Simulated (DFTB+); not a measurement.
# A workflow on ZnSnNH4F (SMILES [F][Zn][NH][SnH3])

We compute a structure relaxation (GFN2-xTB), then a structure relaxation, then a structure relaxation of ZnSnNH4F. The setting varied is the gtol. 

Program for the calculation: DFTB+ 25.1.

2 further runs of the same task are left out: 2 set aside as unsound or not needed.

## Step 1: Starting point

ZnSnNH4F: 8 atoms, total charge 0, spin state singlet. SMILES: `[F][Zn][NH][SnH3]`. The shape comes from GFN2-xTB, which is rough for such elements, and wasn't checked as a minimum. The run starts from this shape.

Bond lengths: F1–Zn2 1.678 Å, Zn2–N3 1.808 Å, N3–Sn4 2.007 Å, N3–H5 1.007 Å, Sn4–H6 1.659 Å, Sn4–H7 1.651 Å, Sn4–H8 1.673 Å. Angles: F1–Zn2–N3 142.6°, Zn2–N3–Sn4 121.8°, Zn2–N3–H5 115.8°, Sn4–N3–H5 113.8°, N3–Sn4–H6 101.9°, N3–Sn4–H7 105.9°, N3–Sn4–H8 113.4°, H6–Sn4–H7 113.3°, H6–Sn4–H8 111.1°, H7–Sn4–H8 110.9°.

## Step 2: A structure relaxation at GFN2-xTB (run 3)

dftb_in.hsd

```
# GFN2-XTB geometry optimisation
Geometry = GenFormat {
  8 C
  F Zn N Sn H
     1  1      1.735730     -2.714460      0.515740
     2  2      1.776410     -1.037650      0.572610
     3  3      0.713880      0.424930      0.586180
     4  4     -1.026620      0.475210     -0.411670
     5  5      1.189090      1.312100      0.617800
     6  5     -1.579540      1.998830     -0.058230
     7  5     -1.955120     -0.723640      0.240190
     8  5     -0.853820      0.264680     -2.062610
}
Driver = GeometryOptimisation {
  Optimiser = Rational {}
  MaxSteps = 200
  Convergence = {
    GradElem = 0.001
  }
  AppendGeometries = Yes
}
Hamiltonian = xTB {
  Method = "GFN2-xTB"
  SCCTolerance = 1e-08
}
Analysis = {
  PrintForces = Yes
}
Options = {
  WriteResultsTag = Yes
}
ParserOptions = {
  ParserVersion = 14
}
```

Run with:

```console
$ dftb+ > output.log
```

The program printed:

```text
|  DFTB+ development version (commit: a23bfb2)

Reading input file 'dftb_in.hsd'
Parser version: 14

--------------------------------------------------------------------------------

Processed input in HSD format written to 'dftb_pin.hsd'

[... 45 lines left out ...]
 iSCC Total electronic   Diff electronic      SCC error
[... 6 lines left out ...]
Total Energy:                      -12.3317989122 H         -335.5653 eV
Extrapolated to 0K:                -12.3317989122 H         -335.5653 eV
Total Mermin free energy:          -12.3317989122 H         -335.5653 eV
Force related energy:              -12.3317989122 H         -335.5653 eV

total energy  -1.2331799E+01 H       energy change -1.2331799E+01 H
gradient norm  2.3063365E-04 H/a0    max. gradient  1.0031561E-04 H/a0
step length    0.0000000E+00 a0      max. step      0.0000000E+00 a0

Geometry converged

--------------------------------------------------------------------------------
--------------------------------------------------------------------------------
SCC                                    +       0.05 ( 88.9%)       1.00 ( 99.1%)
--------------------------------------------------------------------------------
Missing                                +       0.01 ( 11.1%)       0.01 (  0.9%)
Total                                  =       0.06 (100.0%)       1.01 (100.0%)
--------------------------------------------------------------------------------
```

detailed.out:

```text
Fermi distribution function

Geometry optimization step: 0

********************************************************************************
 iSCC Total electronic   Diff electronic      SCC error
   25   -0.12371917E+02   -0.10197390E-08    0.47922253E-08
********************************************************************************

 Total charge:    -0.00000000

 Atomic gross charges (e)
 Atom           Charge
    1      -0.36230775
    2       0.33760609
    3      -0.39300125
    4       0.11342343
    5       0.17190076
    6       0.03639713
    7       0.05704019
    8       0.03894140

[... 57 lines left out ...]
Band energy:                       -11.8145766679 H         -321.4910 eV
[... 7 lines left out ...]
Total Electronic energy:           -12.3719171067 H         -336.6570 eV
Repulsive energy:                    0.0443734963 H            1.2075 eV
Total energy:                      -12.3317989122 H         -335.5653 eV
[... 1 line left out ...]
Total Mermin free energy:          -12.3317989122 H         -335.5653 eV
Force related energy:              -12.3317989122 H         -335.5653 eV
[... 1 line left out ...]
Non-constrained calculation

SCC converged

Full geometry written in geo_end.{xyz|gen}

Total Forces
    1     -0.000012384516     -0.000098742544     -0.000073574237
    2     -0.000005074435      0.000061282888      0.000030469202
    3      0.000043431970     -0.000035535367      0.000011376549
[... 4 lines of this table left out ...]
    8      0.000053071384     -0.000029177623      0.000025307690

Maximal derivative component:        0.100316E-03 au

Dipole moment:    0.33962140    1.25552132   -0.27216947 au
Dipole moment:    0.86323157    3.19121714   -0.69178584 Debye

Geometry converged
```

Wall time 1.1 s (1 thread of Intel Xeon at 2.50GHz (Skylake/Cascade Lake), shared host).

## Step 3: A structure relaxation at GFN2-xTB (run 4)

dftb_in.hsd

```
# GFN2-XTB geometry optimisation
Geometry {
  TypeNames {
    "F" "Zn" "N" "Sn" "H"
  }
  TypesAndCoordinates [Angstrom] {
    1 1.735730 -2.714460 0.515740
    2 1.776410 -1.037650 0.572610
    3 0.713880 0.424930 0.586180
    4 -1.026620 0.475210 -0.411670
    5 1.189090 1.312100 0.617800
    5 -1.579540 1.998830 -0.058230
    5 -1.955120 -0.723640 0.240190
    5 -0.853820 0.264680 -2.062610
  }
}

Driver = GeometryOptimisation {
  Optimiser = Rational {}
  MaxSteps = 200
  Convergence {
    GradElem = 0.0001
  }
  AppendGeometries = Yes
}

Hamiltonian = xTB {
  Method = "GFN2-xTB"
  Charge = 0
  SCCTolerance = 1e-08
}

Analysis {
  PrintForces = Yes
}

Options {
  WriteResultsTag = Yes
}

InputVersion = 25.1
```

Run with:

```console
$ dftb+ > dftb.out
```

The program printed:

```text
|  DFTB+ development version (commit: a23bfb2)

Reading input file 'dftb_in.hsd'
Parser version: 14

--------------------------------------------------------------------------------

Processed input in HSD format written to 'dftb_pin.hsd'

[... 45 lines left out ...]
 iSCC Total electronic   Diff electronic      SCC error
[... 8 lines left out ...]
Total Mermin free energy:          -12.3317989122 H         -335.5653 eV
[... 2 lines left out ...]
total energy  -1.2331799E+01 H       energy change -1.2331799E+01 H
[... 7 lines left out ...]
 iSCC Total electronic   Diff electronic      SCC error
[... 6 lines left out ...]
Total Energy:                      -12.3317989599 H         -335.5653 eV
[... 2 lines left out ...]
Force related energy:              -12.3317989599 H         -335.5653 eV
[... 1 line left out ...]
total energy  -1.2331799E+01 H       energy change -4.7639164E-08 H
gradient norm  1.8804370E-04 H/a0    max. gradient  7.8955977E-05 H/a0
step length    2.3063365E-04 a0      max. step      1.0031561E-04 a0

Geometry converged

--------------------------------------------------------------------------------
--------------------------------------------------------------------------------
Pre-SCC initialisation                 +       0.00 (  3.4%)       0.01 (  0.7%)
SCC                                    +       0.08 ( 87.6%)       1.59 ( 98.0%)
Post-SCC processing                    +       0.01 (  7.5%)       0.02 (  1.1%)
--------------------------------------------------------------------------------
Missing                                +       0.00 (  1.5%)       0.00 (  0.1%)
Total                                  =       0.09 (100.0%)       1.63 (100.0%)
--------------------------------------------------------------------------------
```

detailed.out:

```text
Fermi distribution function

Geometry optimization step: 1

********************************************************************************
 iSCC Total electronic   Diff electronic      SCC error
   13   -0.12371912E+02   -0.27851677E-09    0.12268604E-08
********************************************************************************

 Total charge:    -0.00000000

 Atomic gross charges (e)
 Atom           Charge
    1      -0.36232012
    2       0.33760153
    3      -0.39300968
    4       0.11340967
    5       0.17189593
    6       0.03641624
    7       0.05706748
    8       0.03893895

[... 57 lines left out ...]
Band energy:                       -11.8144766506 H         -321.4883 eV
[... 7 lines left out ...]
Total Electronic energy:           -12.3719122288 H         -336.6569 eV
Repulsive energy:                    0.0443685206 H            1.2073 eV
Total energy:                      -12.3317989599 H         -335.5653 eV
[... 1 line left out ...]
Total Mermin free energy:          -12.3317989599 H         -335.5653 eV
Force related energy:              -12.3317989599 H         -335.5653 eV
[... 1 line left out ...]
Non-constrained calculation

SCC converged

Full geometry written in geo_end.{xyz|gen}

Total Forces
    1     -0.000012175223     -0.000078955977     -0.000072578203
    2      0.000001774543      0.000033711435      0.000028903223
    3      0.000033623738     -0.000000393750      0.000006734895
[... 4 lines of this table left out ...]
    8      0.000050866034     -0.000028628957      0.000029873645

Maximal derivative component:        0.789560E-04 au

Dipole moment:    0.33927286    1.25571798   -0.27205753 au
Dipole moment:    0.86234566    3.19171699   -0.69150133 Debye

Geometry converged
```

Run time: 1.7 s. Hardware: 1 thread of Intel Xeon at 2.50GHz (Skylake/Cascade Lake), shared host.

## Step 4: A geometry optimisation at GFN2-xTB (run 5)

Edit dftb_in.hsd of step 3 so:

```diff
@@ -1,2 +1 @@
-# GFN2-XTB geometry optimisation
 Geometry {
@@ -21,3 +20,3 @@
   Convergence {
-    GradElem = 0.0001
+    GradElem = 1e-05
   }
@@ -28,3 +27,2 @@
   Method = "GFN2-xTB"
-  Charge = 0
   SCCTolerance = 1e-08
@@ -40,2 +38,4 @@
 
-InputVersion = 25.1
+ParserOptions {
+  ParserVersion = 14
+}
```

Run with:

```console
$ dftb+ > output.log
```

The program printed:

```text
|  DFTB+ development version (commit: a23bfb2)

Reading input file 'dftb_in.hsd'
Parser version: 14

--------------------------------------------------------------------------------

Processed input in HSD format written to 'dftb_pin.hsd'

[... 54 lines left out ...]
Total Mermin free energy:          -12.3317989122 H         -335.5653 eV
[... 60 lines left out ...]
Force related energy:              -12.3317991035 H         -335.5653 eV
[... 61 lines left out ...]
total energy  -1.2331799E+01 H       energy change -6.5719307E-08 H
[... 69 lines left out ...]
 iSCC Total electronic   Diff electronic      SCC error
[... 66 lines left out ...]
Total Energy:                      -12.3318065925 H         -335.5655 eV
[... 12 lines left out ...]
 iSCC Total electronic   Diff electronic      SCC error
[... 19 lines left out ...]
 iSCC Total electronic   Diff electronic      SCC error
[... 19 lines left out ...]
 iSCC Total electronic   Diff electronic      SCC error
[... 8 lines left out ...]
Total Mermin free energy:          -12.3318065959 H         -335.5655 eV
[... 10 lines left out ...]
 iSCC Total electronic   Diff electronic      SCC error
[... 19 lines left out ...]
 iSCC Total electronic   Diff electronic      SCC error
[... 19 lines left out ...]
 iSCC Total electronic   Diff electronic      SCC error
[... 9 lines left out ...]
Force related energy:              -12.3318065992 H         -335.5655 eV
[... 1 line left out ...]
total energy  -1.2331807E+01 H       energy change -1.1193517E-09 H
gradient norm  3.3430193E-05 H/a0    max. gradient  1.4048064E-05 H/a0
step length    3.3467002E-05 a0      max. step      1.4077846E-05 a0
WARNING!
-> !!! Geometry did NOT converge!

--------------------------------------------------------------------------------
--------------------------------------------------------------------------------
Pre-SCC initialisation                 +       0.29 (  5.9%)       0.39 (  0.4%)
SCC                                    +       3.99 ( 80.1%)      82.49 ( 92.8%)
Post-SCC processing                    +       0.69 ( 13.8%)       6.04 (  6.8%)
--------------------------------------------------------------------------------
Missing                                +       0.01 (  0.1%)       0.01 (  0.0%)
Total                                  =       4.97 (100.0%)      88.93 (100.0%)
--------------------------------------------------------------------------------
```

detailed.out:

```text
Fermi distribution function

Geometry optimization step: 200

********************************************************************************
 iSCC Total electronic   Diff electronic      SCC error
    9   -0.12371917E+02    0.68494543E-10    0.18390145E-08
********************************************************************************

 Total charge:    -0.00000000

 Atomic gross charges (e)
 Atom           Charge
    1      -0.36263863
    2       0.33738073
    3      -0.39306426
    4       0.11347407
    5       0.17203397
    6       0.03593703
    7       0.05739442
    8       0.03948267

[... 57 lines left out ...]
Band energy:                       -11.8137556838 H         -321.4686 eV
[... 7 lines left out ...]
Total Electronic energy:           -12.3719174300 H         -336.6570 eV
Repulsive energy:                    0.0443725422 H            1.2074 eV
Total energy:                      -12.3318065992 H         -335.5655 eV
[... 1 line left out ...]
Total Mermin free energy:          -12.3318065992 H         -335.5655 eV
Force related energy:              -12.3318065992 H         -335.5655 eV
[... 1 line left out ...]
Non-constrained calculation

SCC converged

Full geometry written in geo_end.{xyz|gen}

Total Forces
    1      0.000012277060     -0.000000130357     -0.000007802028
    2      0.000001693763      0.000000079496     -0.000006902498
    3     -0.000003293860     -0.000003725974      0.000003270904
[... 4 lines of this table left out ...]
    8      0.000000952703     -0.000011365788      0.000002306227

Maximal derivative component:        0.140481E-04 au

Dipole moment:    0.34812795    1.24996900   -0.23067778 au
Dipole moment:    0.88485306    3.17710454   -0.58632448 Debye

!!! Geometry did NOT converge!
```

It took 89 s on 1 thread of Intel Xeon at 2.50GHz (Skylake/Cascade Lake), shared host.

No converged result was reached.

## Step 5: Summary of results

```
                                quantity                      value
run 3, GFN2-xTB: total energy at the end               -12.33180 Eh
          run 3, GFN2-xTB: dipole moment                     3.38 D
            run 3, GFN2-xTB: HOMO energy                  -10.96 eV
            run 3, GFN2-xTB: LUMO energy                   -7.94 eV
          run 3, GFN2-xTB: HOMO–LUMO gap                    3.02 eV
run 4, GFN2-xTB: total energy at the end               -12.33180 Eh
                         run 5, GFN2-xTB  no result (not converged)
```

Mulliken charges (run 3, GFN2-xTB) run from -0.39 on N3 to +0.34 on Zn2. The optimisation (run 4, GFN2-xTB) took 1 steps and changed the energy by -0.000 eV. 1 of the 3 runs did not end normally.
